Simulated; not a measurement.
This script makes an atomisation energy of CH₄BrOSi, SMILES C[Si](O)Br with the program through its Python package.

The script, `ch4brosi.py`:
```python
'''Atomisation energy of CH4BrOSi at the given geometry.'''

from collections import Counter
from dataclasses import dataclass

import dft as az


@dataclass
class RunConfig:
    basis_set: str = 'def2-SVP'
    xc: str = 'b3lyp'


settings = RunConfig()


def energy(molecule, charge=0, unpaired=0):
    calc = molecule.calculation().basis(gaussian=settings.basis_set).functional(settings.xc)
    if charge:
        calc = calc.charge(charge)
    if unpaired:
        calc = calc.spin('collinear', total=unpaired)
    return calc.run(threads=1).report['free_energy_ev']

geometry = (
    az.Crystal.molecule()
    .atom('C', (-0.6181, 0.6761, -0.5543))
    .atom('Si', (-0.0697, -0.9448, -0.0373))
    .atom('O', (0.1169, -1.0584, 1.5927))
    .atom('Br', (1.9987, -1.2759, -0.9487))
    .atom('H', (0.0271, 1.505, -0.2778))
    .atom('H', (-0.7775, 0.7929, -1.6548))
    .atom('H', (-1.615, 0.9477, -0.119))
    .atom('H', (1.0297, -0.6996, 1.9434))
)

# unpaired electrons of the ground-state atoms
unpaired = {'C': 2, 'Si': 2, 'O': 2, 'Br': 1, 'H': 1}
counts = Counter(site.symbol for site in geometry.cartesian_sites)
atom_energy = {s: energy(az.Crystal.molecule().atom(s, (0, 0, 0)), 0, unpaired[s]) for s in counts}
whole = energy(geometry, 0, 1)
for s, e in atom_energy.items():
    print(f'{s:2s} x{counts[s]}  {e:14.5f} eV')
print(f'CH4BrOSi: {whole:.5f} eV')
split = sum(counts[s] * e for s, e in atom_energy.items()) - whole
print(f'atomisation energy (no zero-point term): {split:.3f} eV, {split / sum(counts.values()):.3f} eV an atom')
```

What does it cost to take this molecule apart into atoms?

28.304 eV from the electronic energies, without the zero-point term.

What the script printed:

```console
$ python ch4brosi.py
C  x1     -1028.97301 eV
Si x1     -7872.08217 eV
O  x1     -2040.87461 eV
Br x1    -70037.38801 eV
H  x4       -13.63995 eV
CH4BrOSi: -81062.18209 eV
atomisation energy (no zero-point term): 28.304 eV, 3.538 eV an atom
```

What to keep in mind:
- Total energies depend on the basis set; only differences at equal settings carry meaning.
- The geometry is a force-field or estimated start, not a minimum of this method, and the basis set is short of its limit. All parts are taken at fixed geometry, without zero-point energy.
- The run takes the species as open-shell (spin multiplicity 2), which needn't be its ground state.
- b3lyp holds the VWN-RPA fit, as in Gaussian; the form of ORCA and Turbomole is b3lyp5.
- The spin-orbit lowering of heavy atoms is left out.
- Run time: 8.6 s on 1 thread of Arm Neoverse V2 (shared host), peak memory 0.35 GiB.
